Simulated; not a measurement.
# Na3Li: a trial structure relaxed, part 2 of 2

Where does Na3Li go from the start given, Cu3Pd type (P4/mmm, No. 123)?

DFT PBE, scalar-relativistic, plane waves, PAW. Earlier steps stand in the parts before.

**4. The relaxation**

Input file input.yaml:

```yaml
crystal:
  lattice:
    - [5.1209015877, 0.0, 0.0]
    - [0.0, 5.1209015877, 0.0]
    - [0.0, 0.0, 4.9697750377]
  atoms:
    - { symbol: Na, position: [0.0, 0.5, 0.5] }
    - { symbol: Na, position: [0.5, 0.0, 0.5] }
    - { symbol: Na, position: [0.5, 0.5, 0.0] }
    - { symbol: Li, position: [0.0, 0.0, 0.0] }
basis:
  ecutwfc: 420
kpoints:
  mp_grid: { grid: [10, 10, 10] }
hamiltonian:
  xc: pbe
scf:
  occupations: { method: gaussian, width: 0.1 }
output:
  forces: true
  stress: true
  eigenvalues: true
relax:
  adjacent_minimum: "off"
  f_tol: 0.01
  max_steps: 80
  cell: { stress_tol: 0.05 }
```

On the command line:

```console
$ dft run input.yaml --threads 1 --pin off --max-ram 2560MiB --backend cpu --events-out ev --progress --plain --runs-dir out
```

The program printed:

```text
Warning: RAYON_NUM_THREADS=1 ignored (pool sized by the plan → 1); use --threads N
Engine: dft, aarch64-unknown-linux-gnu
Pseudopotentials: kind: paw
Pseudopotential: Na, paw, valence charge 9, recommended cutoff 420 eV (normal), Na.paw
Pseudopotential: Li, paw, valence charge 3, recommended cutoff 420 eV (normal), Li.paw
Functional definition: PBE
  parameter kappa = 0.804
  parameter beta = 0.06672455060314922
  exchange = pbe_x(kappa = kappa, mu = beta*pi^2/3)
  correlation = pbe_c(beta = beta)
Crystal: 4 atoms, lattice volume = 130.326 Å³
Basis set: ecut = 420 eV, 2553 PW (Γ), exchange–correlation on 72×72×72 points (8 copies of the dense FFT grid, shifted against one another)
Bands: 19, of which v1, the nominal top of the filled ones, is band 15 counted from 1 (14 counted from 0)
Symmetry: 16 space group operations
Space group: P4/mmm (ITA 123), of the structure as read, at distance tolerance 5.1e-5 Å
k-points: 126 of 1000
Non-local potential: Na, projectors of the file, l = 0: 3, l = 1: 2, l = 2: 1
Non-local potential: Li, projectors of the file, l = 0: 3, l = 1: 2, l = 2: 1
PAW form: soft (Blöchl's): semilocal exchange-correlation on the pseudo side does not see the compensation charge
PAW one-centre angular grid: Na, 110 points (default); XC on 64 Gauss nodes
PAW one-centre angular grid: Li, 110 points (default); XC on 64 Gauss nodes
Initial density: superposition of atomic densities (neutral atoms: chi_scale 0, normalization atom), corrected by the library's trained network
Initial wavefunctions: pseudopotential atomic-orbital guess
Functional: x = pbe(κ = 0.804, μ = 0.2195149727645171), c = pbe(β = 0.06672455060314922)
SCF iter   1: F=—  HF=-4663.796821 eV  |F-HF|=—  |Δ(HF+E_count)|=         —  Δρ=9.87e-4  dr2=2.52e-3  ethr=1.77e-3  ⟨swp⟩=4.4  Hψ=9581  notcnv=0
preconditioner: auto → Kerker (q_TF=auto, 2.136 Å⁻¹)  [metal: Δε(μ)=0.014 eV  Ē_g=3.298 eV  σ=0.100 eV  W_gap=0.08  n_scr=18 (ndim 8)  ℏωp=6.5 eV  f_vac=0.000  D(μ)=1.76/eV (n_scr^D=6)]
SCF iter   2: F=—  HF=-4663.795451 eV  |F-HF|=—  |Δ(HF+E_count)|=   1.37e-3  Δρ=6.58e-4  dr2=1.43e-3  ethr=8.41e-6  ⟨swp⟩=2.0  Hψ=4796  notcnv=0
SCF iter   3: F=—  HF=-4663.795376 eV  |F-HF|=—  |Δ(HF+E_count)|=   7.50e-5  Δρ=4.69e-4  dr2=4.08e-4  ethr=4.78e-6  ⟨swp⟩=2.1  Hψ=3913  notcnv=0
SCF iter   4: F=—  HF=-4663.795261 eV  |F-HF|=—  |Δ(HF+E_count)|=   1.16e-4  Δρ=1.70e-4  dr2=2.83e-5  ethr=1.36e-6  ⟨swp⟩=2.5  Hψ=3732  notcnv=0
SCF iter   5: F=—  HF=-4663.795178 eV  |F-HF|=—  |Δ(HF+E_count)|=   8.23e-5  Δρ=5.16e-5  dr2=1.71e-6  ethr=9.43e-8  ⟨swp⟩=2.0  Hψ=4269  notcnv=0
SCF iter   6: F=—  HF=-4663.795178 eV  |F-HF|=—  |Δ(HF+E_count)|=   7.14e-7  Δρ=8.65e-6  dr2=2.14e-7  ethr=5.72e-9  ⟨swp⟩=2.0  Hψ=4041  notcnv=0
SCF iter   7: F=-4663.795178 eV  HF=-4663.795178 eV  |F-HF|=1.64e-8  |Δ(HF+E_count)|=   4.36e-8  Δρ=4.52e-6  dr2=1.66e-8  ethr=3.33e-10  ⟨swp⟩=4.1  Hψ=7090  notcnv=0
SCF 1 converged in 7 iterations: F = -4663.795178 eV  dr2 = 1.66e-8
relax step   1: F+E_penalty+E_count = -4663.79517756 eV  Δ(F+E_penalty+E_count) = +0.000e0 eV  max|allowed force component| = 6.853e-29 eV/Å  Δτ_max = 0.0000 Å  P = +0.045 GPa  Ω = 130.326 Å³  (7 SCF iters, dr2 threshold 1.00e-7 eV, accepted)
Crystal: 4 atoms, lattice volume = 130.540 Å³
Initial density: handed on by an earlier stage of this run
Initial wavefunctions: those handed on with the density
iter 1 solved again at ethr=9.72e-9 eV; its pass at ethr=3.10e-3 eV (dr2=2.92e-6 eV) is discarded
SCF iter   1: F=—  HF=-4663.795429 eV  |F-HF|=—  |Δ(HF+E_count)|=         —  Δρ=1.62e-5  dr2=8.70e-7  ethr=9.72e-9  ⟨swp⟩=3.2  Hψ=14195  notcnv=0
preconditioner: auto → Kerker (q_TF=auto, 2.135 Å⁻¹)  [metal: Δε(μ)=0.006 eV  Ē_g=3.293 eV  σ=0.100 eV  W_gap=0.03  n_scr=18 (ndim 8)  ℏωp=6.5 eV  f_vac=0.000  D(μ)=1.77/eV (n_scr^D=6)]
SCF iter   2: F=—  HF=-4663.795363 eV  |F-HF|=—  |Δ(HF+E_count)|=   6.57e-5  Δρ=1.06e-5  dr2=4.62e-7  ethr=2.90e-9  ⟨swp⟩=2.0  Hψ=2630  notcnv=0
SCF iter   3: F=-4663.795363 eV  HF=-4663.795363 eV  |F-HF|=2.00e-8  |Δ(HF+E_count)|=   4.49e-8  Δρ=3.32e-6  dr2=3.53e-8  ethr=1.18e-10  ⟨swp⟩=2.9  Hψ=8277  notcnv=0
SCF 2 converged in 3 iterations: F = -4663.795363 eV  dr2 = 3.53e-8
relax step   2: F+E_penalty+E_count = -4663.79536331 eV  Δ(F+E_penalty+E_count) = -1.857e-4 eV  max|allowed force component| = 6.242e-29 eV/Å  Δτ_max = 0.0000 Å  P = +0.031 GPa  Ω = 130.540 Å³  energy of the carried Pulay correction = -2.026e-6 eV  (3 SCF iters, dr2 threshold 3.55e-8 eV, accepted)
Crystal: 4 atoms, lattice volume = 131.667 Å³
Basis set: ecut = 420 eV, 2545 PW (Γ), exchange–correlation on 72×72×72 points (8 copies of the dense FFT grid, shifted against one another)
iter 1 solved again at ethr=1.63e-7 eV; its pass at ethr=3.10e-3 eV (dr2=4.89e-5 eV) is discarded
SCF iter   1: F=—  HF=-4663.796180 eV  |F-HF|=—  |Δ(HF+E_count)|=         —  Δρ=1.11e-4  dr2=4.21e-5  ethr=1.63e-7  ⟨swp⟩=2.2  Hψ=14851  notcnv=0
preconditioner: auto → Kerker (q_TF=auto, 2.132 Å⁻¹)  [metal: Δε(μ)=0.005 eV  Ē_g=3.276 eV  σ=0.100 eV  W_gap=0.03  n_scr=18 (ndim 8)  ℏωp=6.5 eV  f_vac=0.000  D(μ)=1.81/eV (n_scr^D=6)]
SCF iter   2: F=—  HF=-4663.796115 eV  |F-HF|=—  |Δ(HF+E_count)|=   6.53e-5  Δρ=8.05e-5  dr2=2.32e-5  ethr=1.40e-7  ⟨swp⟩=1.0  Hψ=2394  notcnv=0
SCF iter   3: F=—  HF=-4663.796116 eV  |F-HF|=—  |Δ(HF+E_count)|=   7.04e-7  Δρ=2.51e-5  dr2=2.42e-6  ethr=7.75e-8  ⟨swp⟩=2.0  Hψ=2650  notcnv=0
SCF iter   4: F=—  HF=-4663.796115 eV  |F-HF|=—  |Δ(HF+E_count)|=   1.94e-7  Δρ=5.25e-6  dr2=7.08e-8  ethr=8.08e-9  ⟨swp⟩=2.0  Hψ=2658  notcnv=0
SCF iter   5: F=-4663.796115 eV  HF=-4663.796115 eV  |F-HF|=2.48e-9  |Δ(HF+E_count)|=   1.50e-9  Δρ=1.53e-6  dr2=7.45e-9  ethr=8.42e-11  ⟨swp⟩=4.0  Hψ=6988  notcnv=0
SCF 3 converged in 5 iterations: F = -4663.796115 eV  dr2 = 7.45e-9
relax step   3: F+E_penalty+E_count = -4663.79611539 eV  Δ(F+E_penalty+E_count) = -7.521e-4 eV  max|allowed force component| = 1.862e-29 eV/Å  Δτ_max = 0.0000 Å  P = -0.045 GPa  Ω = 131.667 Å³  energy of the carried Pulay correction = -1.231e-5 eV  (5 SCF iters, dr2 threshold 2.53e-8 eV, accepted)
Crystal: 4 atoms, lattice volume = 130.963 Å³
Basis set: ecut = 420 eV, 2537 PW (Γ), exchange–correlation on 72×72×72 points (8 copies of the dense FFT grid, shifted against one another)
iter 1 solved again at ethr=5.70e-8 eV; its pass at ethr=3.10e-3 eV (dr2=1.71e-5 eV) is discarded
SCF iter   1: F=—  HF=-4663.796338 eV  |F-HF|=—  |Δ(HF+E_count)|=         —  Δρ=4.48e-5  dr2=1.12e-5  ethr=5.70e-8  ⟨swp⟩=3.7  Hψ=14439  notcnv=0
preconditioner: auto → Kerker (q_TF=auto, 2.134 Å⁻¹)  [metal: Δε(μ)=0.011 eV  Ē_g=3.286 eV  σ=0.100 eV  W_gap=0.06  n_scr=18 (ndim 8)  ℏωp=6.5 eV  f_vac=0.000  D(μ)=1.81/eV (n_scr^D=6)]
SCF iter   2: F=—  HF=-4663.796267 eV  |F-HF|=—  |Δ(HF+E_count)|=   7.10e-5  Δρ=3.18e-5  dr2=6.04e-6  ethr=3.74e-8  ⟨swp⟩=1.0  Hψ=2394  notcnv=0
SCF iter   3: F=—  HF=-4663.796265 eV  |F-HF|=—  |Δ(HF+E_count)|=   1.18e-6  Δρ=8.30e-6  dr2=1.57e-7  ethr=2.01e-8  ⟨swp⟩=1.9  Hψ=2648  notcnv=0
SCF iter   4: F=—  HF=-4663.796265 eV  |F-HF|=—  |Δ(HF+E_count)|=   7.83e-8  Δρ=2.23e-6  dr2=1.16e-8  ethr=5.24e-10  ⟨swp⟩=2.0  Hψ=3859  notcnv=0
SCF iter   5: F=-4663.796265 eV  HF=-4663.796265 eV  |F-HF|=4.61e-10  |Δ(HF+E_count)|=   5.02e-9  Δρ=7.27e-7  dr2=1.86e-9  ethr=2.51e-11  ⟨swp⟩=4.0  Hψ=6977  notcnv=0
SCF 4 converged in 5 iterations: F = -4663.796265 eV  dr2 = 1.86e-9
relax step   4: F+E_penalty+E_count = -4663.79626530 eV  Δ(F+E_penalty+E_count) = -1.499e-4 eV  max|allowed force component| = 2.139e-29 eV/Å  Δτ_max = 0.0000 Å  P = +0.002 GPa  Ω = 130.963 Å³  energy of the carried Pulay correction = -5.346e-6 eV  (5 SCF iters, dr2 threshold 7.54e-9 eV, accepted)
Crystal: 4 atoms, lattice volume = 130.996 Å³
Basis set: ecut = 420 eV, 2533 PW (Γ), exchange–correlation on 72×72×72 points (8 copies of the dense FFT grid, shifted against one another)
iter 1 solved again at ethr=1.45e-8 eV; its pass at ethr=3.10e-3 eV (dr2=4.36e-6 eV) is discarded
SCF iter   1: F=—  HF=-4663.796345 eV  |F-HF|=—  |Δ(HF+E_count)|=         —  Δρ=1.43e-5  dr2=5.68e-7  ethr=1.45e-8  ⟨swp⟩=3.4  Hψ=13750  notcnv=0
preconditioner: auto → Kerker (q_TF=auto, 2.134 Å⁻¹)  [metal: Δε(μ)=0.018 eV  Ē_g=3.286 eV  σ=0.100 eV  W_gap=0.10  n_scr=18 (ndim 8)  ℏωp=6.5 eV  f_vac=0.000  D(μ)=1.81/eV (n_scr^D=6)]
SCF iter   2: F=—  HF=-4663.796275 eV  |F-HF|=—  |Δ(HF+E_count)|=   7.00e-5  Δρ=1.06e-5  dr2=3.25e-7  ethr=1.89e-9  ⟨swp⟩=2.0  Hψ=3132  notcnv=0
SCF iter   3: F=—  HF=-4663.796275 eV  |F-HF|=—  |Δ(HF+E_count)|=   8.65e-8  Δρ=1.22e-6  dr2=2.42e-9  ethr=1.08e-9  ⟨swp⟩=2.0  Hψ=2657  notcnv=0
SCF iter   4: F=—  HF=-4663.796275 eV  |F-HF|=—  |Δ(HF+E_count)|=   1.76e-9  Δρ=5.16e-7  dr2=8.02e-10  ethr=8.08e-12  ⟨swp⟩=2.8  Hψ=4298  notcnv=0
SCF iter   5: F=—  HF=-4663.796275 eV  |F-HF|=—  |Δ(HF+E_count)|=  1.54e-10  Δρ=2.00e-7  dr2=8.46e-11  ethr=2.67e-12  ⟨swp⟩=2.4  Hψ=3286  notcnv=0
SCF iter   6: F=-4663.796275 eV  HF=-4663.796275 eV  |F-HF|=9.09e-13  |Δ(HF+E_count)|=    0.00e0  Δρ=7.87e-8  dr2=8.79e-12  ethr=1.00e-12  ⟨swp⟩=3.9  Hψ=6974  notcnv=0
SCF 5 converged in 6 iterations: F = -4663.796275 eV  dr2 = 8.79e-12
relax step   5: F+E_penalty+E_count = -4663.79627465 eV  Δ(F+E_penalty+E_count) = -9.352e-6 eV  max|allowed force component| = 2.088e-28 eV/Å  Δτ_max = 0.0000 Å  P = -0.001 GPa  Ω = 130.996 Å³  energy of the carried Pulay correction = -5.566e-6 eV  (6 SCF iters, accepted)
Initial wavefunctions: pseudopotential atomic-orbital guess (no wavefunctions were taken with the density)
iter 1 solved again at ethr=7.25e-8 eV; its pass at ethr=3.10e-3 eV (dr2=2.18e-5 eV) is discarded
SCF iter   1: F=—  HF=-4663.796023 eV  |F-HF|=—  |Δ(HF+E_count)|=         —  Δρ=1.67e-4  dr2=8.31e-7  ethr=7.25e-8  ⟨swp⟩=3.3  Hψ=16611  notcnv=0
SCF iter   2: F=—  HF=-4663.796193 eV  |F-HF|=—  |Δ(HF+E_count)|=   1.70e-4  Δρ=8.45e-5  dr2=2.00e-7  ethr=2.77e-9  ⟨swp⟩=2.0  Hψ=3992  notcnv=0
SCF iter   3: F=—  HF=-4663.796270 eV  |F-HF|=—  |Δ(HF+E_count)|=   7.72e-5  Δρ=2.00e-6  dr2=5.32e-9  ethr=6.67e-10  ⟨swp⟩=2.0  Hψ=3951  notcnv=0
SCF iter   4: F=—  HF=-4663.796270 eV  |F-HF|=—  |Δ(HF+E_count)|=   3.08e-8  Δρ=6.07e-7  dr2=1.41e-9  ethr=1.77e-11  ⟨swp⟩=2.0  Hψ=2691  notcnv=0
SCF iter   5: F=—  HF=-4663.796270 eV  |F-HF|=—  |Δ(HF+E_count)|=  4.21e-10  Δρ=2.50e-7  dr2=9.81e-11  ethr=4.70e-12  ⟨swp⟩=2.8  Hψ=4024  notcnv=0
SCF iter   6: F=-4663.796270 eV  HF=-4663.796270 eV  |F-HF|=9.09e-12  |Δ(HF+E_count)|=  3.73e-11  Δρ=1.12e-7  dr2=1.77e-11  ethr=1.00e-12  ⟨swp⟩=4.0  Hψ=7826  notcnv=0
SCF 6 converged in 6 iterations: F = -4663.796270 eV  dr2 = 1.77e-11
relax step   6: F+E_penalty+E_count = -4663.79627025 eV  Δ(F+E_penalty+E_count) = +4.400e-6 eV  max|allowed force component| = 2.181e-28 eV/Å  Δτ_max = 0.0000 Å  P = -0.001 GPa  Ω = 130.996 Å³  stress off target by 2.78e-3 GPa  SCF on the basis re-selected at this cell (its energy is not comparable with the rows above)  (6 SCF iters)
basis re-selected at this cell: Δ(F+E_penalty+E_count) = +4.400e-6 eV, ΔP = +0.000 GPa vs the last step (what re-selecting the basis moved, of the pressure what is left beyond the Pulay correction that the steps carried, after the strain that the cell walked since its last selection, with what the two solves' SCF thresholds leave and, on support functions, any second-order correction that the steps lacked; it is no measure of the basis error at this ecutwfc). This SCF's stress stands 2.78e-3 GPa from its target on what of the cell is left free (relax.cell.stress_tol is 5.00e-2 GPa) and its largest allowed force component is 2.18e-28 eV/Å (relax.f_tol is 1.00e-2 eV/Å): within both
SCF converged after 6 iterations
Free energy (F): -4663.796270 eV
Harris-Foulkes:  -4663.796270 eV  (|F-HF|=9.09e-12)
Internal energy: -4663.787229 eV  (E = F + TS)
E sigma→0 (E₀):  -4663.791750 eV
Entropy (-TS):   -0.009041 eV (-2.260 meV/atom)
Fermi energy:    1.685996 eV
--- Per-component energies (eV) ---
  E_band       = -813.214566
  E_kinetic    = 381.298081
  E_local      = -4532.350437  (includes V_loc(G=0)·N_el)
  E_nonlocal   = 312.132243
  E_hartree    = 1659.301472
  E_xc         = -124.982085
  E_vxc        = -160.606536  (∫ρ·V_xc dr)
  E_paw        = -810.442662  (= ΣΔE_a)
  E_vpaw       = -132.290765  (= ΣTr[D̂ρ^β])
  E_aug_tail   = -0.000049  (compensation charges beyond the density's cutoff)
  E_ewald      = -1548.743793
  E_smearing   = -0.009041  (= −TS)
  E_closure    = 0.000000  (closes the sum)
  Σ components = -4663.796270   (vs F -4663.796270, Δ=0.00e0)
--- Forces (eV/Å), atoms counted from 1 ---
  atom   1  Na    -0.00000000     0.00000000     0.00000000
  atom   2  Na    -0.00000000    -0.00000000     0.00000000
  atom   3  Na     0.00000000    -0.00000000    -0.00000000
  atom   4  Li     0.00000000     0.00000000     0.00000000
  max |Σ_I F_I| component: 7.70e-28 eV/Å
--- Stress (GPa, compression-positive) ---
        0.000563       0.000000      -0.000000
        0.000000       0.000563       0.000000
       -0.000000       0.000000      -0.002777
  P = ⅓ Tr σ = -0.0006 GPa (-0.006 kbar)
--- Band table (eV; the first three rows and the last of 126) ---
  k-point 0: bands = ["-51.1835", "-51.1804", "-51.1801", "-45.8070", "-23.1280", "-23.1280", "-23.1277", "-23.0948", "-23.0946", "-23.0946", "-23.0888", "-23.0888", "-23.0888", "-1.7119", "3.3185", "3.3256", "3.3256", "4.1097", "4.4612"]
  k-point 1: bands = ["-51.1834", "-51.1804", "-51.1801", "-45.8070", "-23.1276", "-23.1276", "-23.1270", "-23.0948", "-23.0947", "-23.0947", "-23.0897", "-23.0891", "-23.0891", "-1.6546", "2.6951", "3.3760", "3.3760", "4.2193", "4.5179"]
  k-point 2: bands = ["-51.1833", "-51.1804", "-51.1803", "-45.8070", "-23.1264", "-23.1264", "-23.1249", "-23.0952", "-23.0952", "-23.0950", "-23.0921", "-23.0898", "-23.0898", "-1.4832", "1.8297", "3.5260", "3.5260", "4.3246", "4.6676"]
  k-point 125: bands = ["-51.1815", "-51.1815", "-51.1810", "-45.8070", "-23.1479", "-23.1137", "-23.1134", "-23.1134", "-23.1011", "-23.1009", "-23.0827", "-23.0825", "-23.0825", "2.0247", "2.0247", "2.0249", "2.3075", "2.7333", "2.9710"]
--- Relaxed structure (5 steps of the walk, 5 accepted, 1 SCFs on fresh bases) ---
  F+E_penalty+E_count = -4663.79627025 eV   max|allowed force component| = 2.181e-28 eV/Å   (the final SCF, on the basis selected at the relaxed cell)
  cell:  # Å, volume = 130.9962 Å³
    - [5.077526500385735, 4.863143231181914e-35, 0.0]
    - [4.863143231181914e-35, 5.077526500385735, 0.0]
    - [0.0, 0.0, 5.081059589043098]
  atoms:
    - { symbol: Na, position: [-7.666913851999705e-37, 0.5, 0.5000000000000001] }
    - { symbol: Na, position: [0.5, 8.751529658906826e-38, 0.5000000000000001] }
    - { symbol: Na, position: [0.5, 0.5, 0.0] }
    - { symbol: Li, position: [1.069695166177204e-36, 2.3241767290867363e-38, 0.0] }
```

Run time: 96 s. Hardware: 1 thread of Arm Neoverse V1, shared host; peak memory 0.53 GiB.

The steps of the relaxation:

| step | energy from step 1 (eV/cell) | largest force component (eV/Å) | pressure (GPa) | volume (Å³) |
| --- | --- | --- | --- | --- |
| 1 | 0.0000 | 0.0000 | 0.05 | 130.33 |
| 2 | -0.0002 | 0.0000 | 0.03 | 130.54 |
| 3 | -0.0009 | 0.0000 | -0.04 | 131.67 |
| 4 | -0.0011 | 0.0000 | 0.00 | 130.96 |
| 5 | -0.0011 | 0.0000 | 0.00 | 131.00 |
| 6 | -0.0011 | 0.0000 | 0.00 | 131.00 |

Step 1 is the start. Step 6 repeats the geometry before it on a plane-wave basis chosen anew for that cell, so its energy need not be comparable with the rows above.

|  | before | after | change |
| --- | --- | --- | --- |
| a (Å) | 5.121 | 5.078 | -0.8 % |
| b (Å) | 5.121 | 5.078 | -0.8 % |
| c (Å) | 4.970 | 5.081 | +2.2 % |
| volume (Å³/atom) | 32.58 | 32.75 | +0.5 % |
| shortest distance (Å) | 3.568 | 3.590 | +0.6 % |
| space group (0.01 Å) | P4/mmm | Pm-3m | changed |

The run keeps the 16 symmetry operations of the start, so it could not have lowered the symmetry.

**5. Results**

What follows sums up all 2 parts. Changes of volume or cell count from the first structure of part 1.

Formation energies count from the elements, computed with the same settings in runs not shown here.

```
                          quantity                                                                      value
                              cell  a = 5.079 Å, b = 5.079 Å, c = 5.079 Å, α = 90.00°, β = 90.00°, γ = 90.00°
                       space group                                                            Pm-3m (No. 221)
                            volume                                                              32.75 Å³/atom
                   gap on the mesh                                                               none (metal)
formation energy from the elements                                                             +0.036 eV/atom
```

The structure ended in another space group than at the start: P4/mmm to Pm-3m. The formation energy of +0.04 eV/atom is positive, so the elements lie lower than this structure; another structure of the compound can lie lower.
